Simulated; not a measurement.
Debugging an atomisation energy of BrClFSn, SMILES [F][Sn]([Cl])[Br] (the Python package of the program (0.2.0)).

`brclfsn.xyz`
```text
4

F    -1.88580    0.22520    0.13060
Sn   -0.18890   -0.55900   -0.06310
Cl    1.01060   -0.23440    1.90750
Br    1.11970    0.50790   -1.99520
```

`run_tae.py`
```python
'''Energy to split BrClFSn into its atoms.'''

from collections import Counter

import dft


def energy(molecule, charge=0, unpaired=0):
    calc = molecule.calculation().basis(gaussian='def2-SVPD').functional('PBE', dispersion='d4')
    if charge:
        calc = calc.charge(charge)
    if unpaired:
        calc = calc.spin('collinear', total=unpaired)
    report = calc.run(outdir='tmp').report
    if report['published_state_doubts']:
        print('  doubts:', report['published_state_doubts'])
    return report['free_energy_ev']

molecule = dft.Crystal.molecule_from_extxyz('brclfsn.xyz')

# Hund ground states
unpaired = {'F': 1, 'Sn': 2, 'Cl': 1, 'Br': 1}
counts = Counter(site.symbol for site in molecule.cartesian_sites)
atom_energy = {s: energy(dft.Crystal.molecule().atom(s, (0, 0, 0)), 0, unpaired[s]) for s in counts}
whole = energy(molecule, 0, 1)
for s, e in atom_energy.items():
    print(f'{s:2s} x{counts[s]}  {e:14.5f} eV')
print(f'BrClFSn: {whole:.5f} eV')
split = sum(counts[s] * e for s, e in atom_energy.items()) - whole
print(f'atomisation energy (no zero-point term): {96.485332 * split:.1f} kJ/mol, {split / sum(counts.values()):.3f} eV an atom')
```

```console
$ python run_tae.py
Traceback (most recent call last):
  File "run_tae.py", line 24, in <module>
    atom_energy = {s: energy(dft.Crystal.molecule().atom(s, (0, 0, 0)), 0, unpaired[s]) for s in counts}
                      ~~~~~~^^^^^^^^^^^^^^^^^^^^^^^^^^^^^^^^^^^^^^^^^^^^^^^^^^^^^^^^^^^^^^
  File "run_tae.py", line 14, in energy
    report = calc.run(outdir='tmp').report
             ~~~~~~~~^^^^^^^^^^^^^^
TypeError: Calculation.run() got an unexpected keyword argument 'outdir'
```

Find the fault and give the corrected script.

The fault: run() has no such keyword. Mended:

```diff
--- before
+++ after
@@ -13,3 +13,3 @@
         calc = calc.spin('collinear', total=unpaired)
-    report = calc.run(outdir='tmp').report
+    report = calc.run().report
     if report['published_state_doubts']:
```

After the fix:

```console
$ python run_tae.py
F  x1     -2709.00056 eV
Sn x1     -5829.88663 eV
Cl x1    -12511.98027 eV
Br x1    -70026.10642 eV
BrClFSn: -91087.84511 eV
atomisation energy (no zero-point term): 1048.9 kJ/mol, 2.718 eV an atom
```

Notes:
- Total energies depend on the basis set; only differences at equal settings carry meaning.
- The geometry is a force-field or estimated start, not a minimum of this method, and the basis set is short of its limit. All parts are taken at fixed geometry, without zero-point energy.
- def2 sets replace the cores of elements past krypton by effective core potentials.
- The species is open-shell (spin multiplicity 2).
- This functional overbinds, so such energies come out a few per cent too high (LDA far more).
- The spin-orbit lowering of heavy atoms is left out.
- Hardware and time: 11 s on 1 thread of Arm Neoverse V1 (shared host), peak memory 0.27 GiB.
